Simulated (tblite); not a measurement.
# C2H15NO4Si3Zn: the cost of one run

Computed with tblite 0.8.0 and PySCF 2.14.0; each step states its level. No surroundings beyond the atoms listed, unless a continuum is named. Atoms count from 0, parts from 1.

## Step 1: The system as given

26 atoms, charge 0, multiplicity 1; geometry: rigid parts in contact. Parts: 1 = atoms 0–18, `[CH3][Zn][O][Si](O)(O[SiH3])O[SiH3]`, charge 0; 2 = atoms 19–25, `CN`, charge 0.

## Step 2: Search for minima with GFN2-xTB

The job: settings as JSON, then the geometry in Å.

```
{"job": {"kind": "dock", "xc": "GFN2-xTB", "basis": "xTB"}, "charge": 0, "multiplicity": 1, "parts": [{"atoms": "0-18", "charge": 0, "multiplicity": 1}, {"atoms": "19-25", "charge": 0, "multiplicity": 1}]}
Si    -0.972025    -0.079707     1.557061
O     -1.679848    -1.230416     0.619838
Si    -1.498965    -1.748116    -0.881221
O     -1.457018     1.357914     0.952178
Si    -1.125988     2.201755    -0.362635
O     -1.636440    -0.122206     3.025055
O      0.597301    -0.240573     1.480960
Zn     1.618847    -0.126302    -0.018190
C      3.418846    -0.187725    -0.864177
H     -2.398148    -1.019470    -1.774305
H     -1.759902    -3.180162    -0.797378
H     -0.076613    -1.485141    -1.314347
H     -2.114634     1.907851    -1.399475
H     -1.107912     3.589043     0.081699
H      0.233386     1.783660    -0.875188
H     -1.362028    -0.817409     3.614227
H      3.944468    -1.078001    -0.536961
H      3.375951    -0.200679    -1.945689
H      4.000723     0.675684    -0.561449
C      1.684652    -3.371200     1.617835
N      1.933396    -2.578030     0.426640
H      1.899600    -2.760219     2.493956
H      0.629803    -3.642824     1.639547
H      2.281464    -4.292625     1.682525
H      1.732909    -3.123178    -0.405497
H      2.909391    -2.303283     0.385168
```

Level: GFN2-xTB search for minima from random contacts, gas phase.

Started as:

```console
$ OMP_NUM_THREADS=1 python cluster_run.py task.json out
```

The driver reads the jobs from task.json and runs them one after another.

Q: Estimate the wall time of this first job on 1 thread of Intel Xeon Platinum 8488C, shared host.

About 25 s.
